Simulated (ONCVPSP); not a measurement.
**Os: generating and testing an ONCV potential**

Aim: build the potential from the settings below, then test how well it stands in for the atom: other configurations, scattering, ghost states and the plane-wave cutoff that it needs.

Method: ONCVPSP 4.0.1, PBE, scalar-relativistic.

## (1) The atom and the settings

The settings as typed:

```json
{
  "element": "osmium (Os, Z = 76)",
  "type": "optimised norm-conserving Vanderbilt (ONCV)",
  "frozen core": "[Kr] 4d10 4f14",
  "valence charge": "16",
  "reference configuration": "5s2 5p6 5d5 (charge +3)",
  "partial waves": "5s: rc 1.60 bohr, ncon 4, nbas 7, qcut 8.1 1/bohr, 1 projector; 5p: rc 1.90 bohr, ncon 4, nbas 8, qcut 6.6 1/bohr, 2 projectors, debl 3.6 Ha; 5d: rc 1.60 bohr, ncon 4, nbas 8, qcut 6.8 1/bohr, 1 projector",
  "local potential": "polynomial inside 1.50 bohr (lpopt 5, dvloc0 3 Ha)",
  "core correction": "Teter function fitted to the true core (icmod 2), fcfact 0.35"
}
```

## (2) Generating the potential

The input, Os.dat:

```
# ATOM AND REFERENCE CONFIGURATION
# atsym  z   nc   nv     iexc    psfile
  Os 76.00   10    3        4      upf
#
#   n    l    f
    1    0    2.00
    2    0    2.00
    2    1    6.00
    3    0    2.00
    3    1    6.00
    3    2   10.00
    4    0    2.00
    4    1    6.00
    4    2   10.00
    4    3   14.00
    5    0    2.00
    5    1    6.00
    5    2    5.00
#
# PSEUDOPOTENTIAL AND OPTIMIZATION
# lmax
    2
#
#   l,   rc,      ep,       ncon, nbas, qcut
    0    1.60    0.00    4    7    8.10
    1    1.90    0.00    4    8    6.60
    2    1.60    0.00    4    8    6.80
#
# LOCAL POTENTIAL
# lloc, lpopt,  rc(5),   dvloc0
    4    5    1.50    3.00
#
# VANDERBILT-KLEINMAN-BYLANDER PROJECTORs
# l, nproj, debl
    0    1    3.50
    1    2    3.60
    2    1    1.40
#
# MODEL CORE CHARGE
# icmod, fcfact, rcfact
    2    0.35    0.85
#
# LOG DERIVATIVE ANALYSIS
# epsh1, epsh2, depsh
   -6.00    5.00    0.04
#
# OUTPUT GRID
# rlmax, drl
    6.00    0.01
#
# TEST CONFIGURATIONS
# ncnf
    4
# nvcnf
#   n    l    f
    4
    5    0    2.00
    5    1    6.00
    5    2    6.00
    6    0    2.00
#
    4
    5    0    2.00
    5    1    6.00
    5    2    6.00
    6    0    1.00
#
    3
    5    0    2.00
    5    1    6.00
    5    2    6.00
#
    3
    5    0    2.00
    5    1    6.00
    5    2    7.00
#
```

Run with:

```
$ oncvpsp.x < Os.dat > Os.out
```

What the program wrote to Os.out (without the consistency checks and plot data):

```text
ONCVPSP  (Optimized Norm-Conservinng Vanderbilt PSeudopotential)
scalar-relativistic version 4.0.1

#   n    l    f        energy (Ha)
    1    0    2.00    -2.7162156E+03
    2    0    2.00    -4.7398818E+02
    2    1    6.00    -4.1281890E+02
    3    0    2.00    -1.1117601E+02
    3    1    6.00    -9.3218601E+01
    3    2   10.00    -7.3175512E+01
    4    0    2.00    -2.4358505E+01
    4    1    6.00    -1.8469828E+01
    4    2   10.00    -1.1163104E+01
    4    3   14.00    -3.0447201E+00
    5    0    2.00    -4.4918681E+00
    5    1    6.00    -2.9870166E+00
    5    2    5.00    -1.2856611E+00

Reference configufation results
  iterations    23
  all-electron total energy (Ha)   -1.72518196D+04

Begin loop to  construct optimized pseudo wave functions
and semi-local pseudopoentials for all angular momenta

Calculating optimized projector #   1

 for l=   0

    Fraction of norm inside rc  0.952116
    Optimizing pswf for qcut=   8.10 a_B^-1,  ecut=  32.80 Ha
    Residual kinetic energy error=  1.73D-06 Ha

    Energy error per electron        Cutoff
         Ha          eV             Ha
         0.01000     0.27211       18.50
         0.00100     0.02721       23.39
         0.00010     0.00272       27.23
         0.00001     0.00027       30.27

WARNING wellstate: moderately localized bound state found for n= 6 l=  1
WARNING scattering state with energy  0.05000000
WARNING will be used for the first projector

   Wellstate for l =  1  n =  7
     eigenvalue =   0.0500
     asymptotic potential =   0.5500
     half-point radius =  3.5095

Calculating optimized projector #   1

 for l=   1

    Fraction of norm inside rc  0.952941
    Optimizing pswf for qcut=   6.61 a_B^-1,  ecut=  21.84 Ha
    Residual kinetic energy error=  3.39D-07 Ha

    Energy error per electron        Cutoff
         Ha          eV             Ha
         0.01000     0.27211       10.50
         0.00100     0.02721       13.32
         0.00010     0.00272       15.61
         0.00001     0.00027       17.65

Calculating optimized projector #   2

 for l=   1

    Fraction of norm inside rc  0.062222
    Optimizing pswf for qcut=   6.61 a_B^-1,  ecut=  21.84 Ha
    Residual kinetic energy error=  7.66D-06 Ha

    Energy error per electron        Cutoff
         Ha          eV             Ha
         0.01000     0.27211        8.23
         0.00100     0.02721       11.05
         0.00010     0.00272       13.56
         0.00001     0.00027       20.85

Calculating optimized projector #   1

 for l=   2

    Fraction of norm inside rc  0.560297
    Optimizing pswf for qcut=   6.80 a_B^-1,  ecut=  23.10 Ha
    Residual kinetic energy error=  7.37D-06 Ha

    Energy error per electron        Cutoff
         Ha          eV             Ha
         0.01000     0.27211       13.23
         0.00100     0.02721       17.05
         0.00010     0.00272       20.13
         0.00001     0.00027       23.15

Construct Vanderbilt / Kleinmman-Bylander projectors

B matrix Hermiticity error, ll=   1
   1   2   -3.1163E-04

  Orthonormal projector coefficients  1.8990E+00 -5.6905E-01

Model core correction analysis
  based on d2Exc/dn_idn_j

d2excae - all-electron derivatives

   -2.950044D-02   -2.577304D-02   -1.436273D-02
   -2.577306D-02   -2.574878D-02   -1.849005D-02
   -1.436262D-02   -1.848987D-02   -2.269907D-02

d2excps - pseudofunction derivatives with no core correction

   -4.586551D-02   -3.654514D-02   -1.779176D-02
   -3.654646D-02   -3.251496D-02   -2.067556D-02
   -1.779213D-02   -2.067545D-02   -2.406333D-02

rms 2nd derivative error    8.032125E-03

amplitude prefactor, scale prefactor
    7.1559    1.2498

d2excps - pseudofunction derivatives with core correction

   -2.825073D-02   -2.508287D-02   -1.482938D-02
   -2.508290D-02   -2.465219D-02   -1.857076D-02
   -1.482926D-02   -1.857053D-02   -2.350165D-02

rms 2nd derivative error    7.310283E-04

Pseudoatom total energy  -90.509080

Diagnostic tests using Vanderbilt-Kleinman-Bylander pseudopotentials
  1 or more projectors used as specified by nproj input data

   l    rcore       rmatch      e in        delta e   norm test  slope test

   0   1.6083050   1.6571367  -4.4918681   0.0000016   1.0000029   0.9999912

   1   1.9015681   1.9593038  -2.9870166   0.0000010   1.0002060   1.0002045
   1   1.9015681   1.9593038   0.0500000   0.0000260   1.0001732   1.0001732

   2   1.6083050   1.6571367  -1.2856611  -0.0000011   1.0000015   1.0000152

 Testing for bound ghosts
   n   l    E NL Schr. Eq   E Basis Diag.   E Cutoff

       0                       -7.668870     49.85  WARNING - GHOST(-)
   1   0       -4.491866       -4.491865     49.85

   2   1       -2.987016       -2.987015     84.33

   3   2       -1.285662       -1.284400     99.64

 Testing for highly-localized positive-energy ghosts
       l    <radius>/rc     E Basis Diag.   E Cutoff

Test configuration 0

   n   l     f        eae           eps        diff
   1   0  2.0000-2716.21560750
   2   0  2.0000 -473.98818263
   2   1  6.0000 -412.81890238
   3   0  2.0000 -111.17600786
   3   1  6.0000  -93.21860051
   3   2 10.0000  -73.17551167
   4   0  2.0000  -24.35850478
   4   1  6.0000  -18.46982775
   4   2 10.0000  -11.16310435
   4   3 14.0000   -3.04472012
   5   0  2.0000   -4.49186805   -4.49186646    1.59D-06
   5   1  6.0000   -2.98701657   -2.98701561    9.66D-07
   5   2  5.0000   -1.28566109   -1.28566216   -1.07D-06

    Total energies and differences
      AE_ref= -1.72518196D+04  AE_tst= -1.72518196D+04  dif=  0.00D+00
      PS_ref= -9.05090803D+01  PS_tst= -9.05090803D+01  dif= -9.95D-14
      PSP excitation error=  9.95D-14

Test configuration 1

psatom: WARNING lschvkbb convergence error n,l,iter=   2   0   2
ea(ii),et,emin,emax -7.642699E-01 -8.406969E-01 -8.406969E-01 -8.406969E-01
run_config: WARNING for fully non-local PS atom, stg. 2
 WARNING no output for configuration 2

Test configuration 2

psatom: WARNING lschvkbb convergence error n,l,iter=   2   0   2
ea(ii),et,emin,emax -7.642699E-01 -8.406969E-01 -8.406969E-01 -8.406969E-01
run_config: WARNING for fully non-local PS atom, stg. 2
 WARNING no output for configuration 3

Test configuration 3

   n   l     f        eae           eps        diff
   1   0  2.0000-2715.70820885
   2   0  2.0000 -473.47894437
   2   1  6.0000 -412.30964734
   3   0  2.0000 -110.66934890
   3   1  6.0000  -92.71194032
   3   2 10.0000  -72.66837248
   4   0  2.0000  -23.85293710
   4   1  6.0000  -17.96426499
   4   2 10.0000  -10.65750964
   4   3 14.0000   -2.54008427
   5   0  2.0000   -3.99490762   -3.99401012    8.97D-04
   5   1  6.0000   -2.50006319   -2.49913553    9.28D-04
   5   2  6.0000   -0.84242710   -0.84244720   -2.01D-05

    Total energies and differences
      AE_ref= -1.72518196D+04  AE_tst= -1.72528797D+04  dif= -1.06D+00
      PS_ref= -9.05090803D+01  PS_tst= -9.15693574D+01  dif= -1.06D+00
      PSP excitation error=  1.73D-04

Test configuration 4

   n   l     f        eae           eps        diff
   1   0  2.0000-2715.26819580
   2   0  2.0000 -473.03760393
   2   1  6.0000 -411.86833374
   3   0  2.0000 -110.22905516
   3   1  6.0000  -92.27164842
   3   2 10.0000  -72.22785111
   4   0  2.0000  -23.41295622
   4   1  6.0000  -17.52425418
   4   2 10.0000  -10.21742640
   4   3 14.0000   -2.10038242
   5   0  2.0000   -3.55864671   -3.55768513    9.62D-04
   5   1  6.0000   -2.07011748   -2.06903030    1.09D-03
   5   2  7.0000   -0.44999677   -0.45015674   -1.60D-04

    Total energies and differences
      AE_ref= -1.72518196D+04  AE_tst= -1.72535211D+04  dif= -1.70D+00
      PS_ref= -9.05090803D+01  PS_tst= -9.22108800D+01  dif= -1.70D+00
      PSP excitation error=  3.15D-04
```

Wall time 3.3 s (1 thread of Intel Xeon Platinum 8488C, shared host).

The projector energies used in the p channel were -2.987, 0.050 Ha; the program set a typed value aside.

Partial waves on a coarse radial grid (AE all-electron, PS pseudo):

| r (bohr) | 5p AE | 5p PS | 5d AE | 5d PS |
| --- | --- | --- | --- | --- |
| 0.095 | 0.1797 | 0.0241 | 0.2603 | 0.0018 |
| 0.190 | 0.2128 | 0.0938 | 0.0572 | 0.0137 |
| 0.285 | -0.3950 | 0.2017 | -0.2981 | 0.0440 |
| 0.380 | -0.5668 | 0.3369 | -0.4063 | 0.0975 |
| 0.475 | -0.3124 | 0.4859 | -0.2936 | 0.1747 |
| 0.570 | 0.1001 | 0.6347 | -0.0764 | 0.2721 |
| 0.665 | 0.4912 | 0.7702 | 0.1614 | 0.3825 |
| 0.760 | 0.7871 | 0.8818 | 0.3766 | 0.4970 |
| 0.855 | 0.9750 | 0.9621 | 0.5522 | 0.6060 |
| 0.950 | 1.0682 | 1.0076 | 0.6846 | 0.7015 |
| 1.045 | 1.0884 | 1.0182 | 0.7769 | 0.7774 |
| 1.140 | 1.0574 | 0.9973 | 0.8347 | 0.8306 |
| 1.235 | 0.9935 | 0.9505 | 0.8644 | 0.8610 |
| 1.330 | 0.9110 | 0.8843 | 0.8719 | 0.8703 |
| 1.425 | 0.8199 | 0.8057 | 0.8625 | 0.8621 |
| 1.520 | 0.7275 | 0.7211 | 0.8406 | 0.8405 |
| 1.615 | 0.6381 | 0.6358 | 0.8096 | 0.8096 |
| 1.710 | 0.5545 | 0.5539 | 0.7725 | 0.7725 |
| 1.805 | 0.4781 | 0.4780 | 0.7314 | 0.7314 |
| 1.900 | 0.4097 | 0.4096 | 0.6880 | 0.6880 |
| 1.995 | 0.3491 | 0.3491 | 0.6437 | 0.6437 |
| 2.090 | 0.2961 | 0.2961 | 0.5993 | 0.5993 |
| 2.185 | 0.2502 | 0.2501 | 0.5557 | 0.5558 |
| 2.280 | 0.2106 | 0.2106 | 0.5135 | 0.5135 |
| 2.375 | 0.1767 | 0.1767 | 0.4729 | 0.4729 |
| 2.470 | 0.1479 | 0.1479 | 0.4344 | 0.4344 |

Densities times 4π (e/bohr³); a dash where the program caps the true core:

| r (bohr) | pseudo valence | true core | model core |
| --- | --- | --- | --- |
| 0.095 | 2.27 | – | 92.72 |
| 0.285 | 5.676 | – | 76.64 |
| 0.475 | 10.45 | – | 51.99 |
| 0.665 | 13.59 | 74.31 | 28.47 |
| 0.855 | 13.37 | 15.99 | 12.22 |
| 1.045 | 10.53 | 3.893 | 3.891 |
| 1.235 | 7.011 | 1.081 | 0.8229 |
| 1.425 | 4.173 | 0.3298 | 0.08561 |
| 1.615 | 2.345 | 0.107 | 0.0005477 |
| 1.805 | 1.298 | 0.03607 | 0.001965 |
| 1.995 | 0.7235 | 0.01251 | 0.0007776 |
| 2.185 | 0.4087 | 0.004435 | 1.86e-06 |
| 2.375 | 0.2337 | 0.001597 | 8.799e-05 |

## (3) The configuration tests of the same run

2 tests gave no usable energy difference (5s2 5p6 5d6 6s2; 5s2 5p6 5d6 6s1).

Excitation and ionisation energies from 5s2 5p6 5d5, with the error of the potential.

| valence configuration | charge | ΔE all-electron (eV) | error AE − PS (meV) |
| --- | --- | --- | --- |
| 5s2 5p6 5d6 | +2 | -28.847 | +4.7 |
| 5s2 5p6 5d7 | +1 | -46.300 | +8.6 |

## (4) Logarithmic derivatives

Taken from the files of the generation run. The phase is arctan(r·R′/R) of the radial function R, unwrapped, with energies in Ha. A pole is an energy at which the radial function vanishes at the test radius. The pseudo phase is shifted by a multiple of π to meet the all-electron one at the reference energy. Levels narrower than the energy grid can be missing from the poles. The last column is the largest difference on the grid between −0.5 and +0.5 Ha.

| channel | radius (bohr) | reference (Ha) | poles AE | poles PS | window around the reference with phases within 0.05 rad (Ha) | largest difference near zero (rad) |
| --- | --- | --- | --- | --- | --- | --- |
| s | 1.63 | -4.49 | -4.02 | -3.96 | -4.8 to -3.1 | 1.418 |
| p | 1.92 | -2.99 | -2.68, 4.16 | -2.68, 4.04 | the whole range | 0.000 |
| d | 1.63 | -1.29 | 0.60 | 0.58 | below 3.2 | 0.002 |

Phases (rad) along the scan:

| E (Ha) | s AE | s PS | d AE | d PS |
| --- | --- | --- | --- | --- |
| -5.96 | 1.088 | 1.212 | 1.298 | 1.297 |
| -5.40 | 0.733 | 0.941 | 1.270 | 1.269 |
| -4.84 | -0.832 | -0.748 | 1.233 | 1.232 |
| -4.28 | -1.475 | -1.470 | 1.180 | 1.179 |
| -3.72 | -1.643 | -1.617 | 1.097 | 1.095 |
| -3.16 | -1.736 | -1.689 | 0.951 | 0.949 |
| -2.60 | -1.813 | -1.740 | 0.638 | 0.635 |
| -2.04 | -1.897 | -1.787 | -0.092 | -0.094 |
| -1.48 | -2.012 | -1.837 | -0.889 | -0.890 |
| -0.92 | -2.199 | -1.897 | -1.250 | -1.250 |
| -0.36 | -2.563 | -1.976 | -1.418 | -1.419 |
| 0.20 | -3.236 | -2.094 | -1.518 | -1.520 |
| 0.76 | -3.875 | -2.288 | -1.590 | -1.593 |
| 1.32 | -4.207 | -2.638 | -1.651 | -1.656 |
| 1.88 | -4.376 | -3.212 | -1.713 | -1.721 |
| 2.44 | -4.475 | -3.773 | -1.786 | -1.802 |
| 3.00 | -4.540 | -4.108 | -1.889 | -1.922 |
| 3.56 | -4.587 | -4.293 | -2.067 | -2.153 |
| 4.12 | -4.623 | -4.404 | -2.467 | -2.732 |
| 4.68 | -4.653 | -4.477 | -3.336 | -3.702 |

## (5) Plane-wave cutoff and ghosts

From the same output: the cutoffs (Ha) at which the residual kinetic energy of the hardest occupied pseudo-wave falls to 1 and 0.1 mHa per electron are 23 Ha and 27 Ha.

The program's own ghost test: GHOST(-) flagged for s at -208.7 eV; no localised positive-energy state flagged.

Cutoff (Ha) at which the first wave of each channel reaches a given error (Ha per electron):

| error | s | p | d |
| --- | --- | --- | --- |
| 1.0e-02 | 18.5 | 10.5 | 13.2 |
| 3.2e-03 | 21.1 | 12.0 | 15.3 |
| 1.0e-03 | 23.4 | 13.3 | 17.1 |
| 3.2e-04 | 25.4 | 14.6 | 18.8 |
| 1.0e-04 | 27.2 | 15.6 | 20.1 |
| 3.2e-05 | 28.8 | 16.6 | 21.5 |
| 1.0e-05 | 30.3 | 17.6 | 23.1 |

## (6) Summary of results

```
                                                quantity                                         value
  cutoffs for 1 and 0.1 mHa per electron, occupied waves                               23 Ha and 27 Ha
                                            bound ghosts                               s at -208.68 eV
                                          GHOST(+) flags                            none at low energy
                            largest test error (AE − PS)  +8.6 meV, for 5s2 5p6 5d7 (2 tests unsolved)
largest phase difference near zero energy, channels read                                     1.418 rad
 rms error of d²Exc/dn², without and with the model core                             8.03 and 0.73 mHa
                 projector energies reset by the program                           p: -2.987, 0.050 Ha
```

**Reading.** A bound ghost (s) makes it unfit for use: electrons can fall into a state that the atom doesn't have. By total energies transferability is good where solved: the largest error is 8.6 meV on 46.3 eV, for 5s2 5p6 5d7. Atomic tests can pass in spite of a ghost, since they solve only for the levels asked. Of the tests 2 gave no usable energy difference, which is a warning in itself. It counts as of middling hardness, with 23 Ha needed at the looser tolerance. At the looser tolerance the 5s wave is the slowest; 5d needs 17 Ha. Near zero energy the largest phase difference among the channels read is 1.42 rad, in the s channel. All of this concerns the isolated atom, not yet a solid.
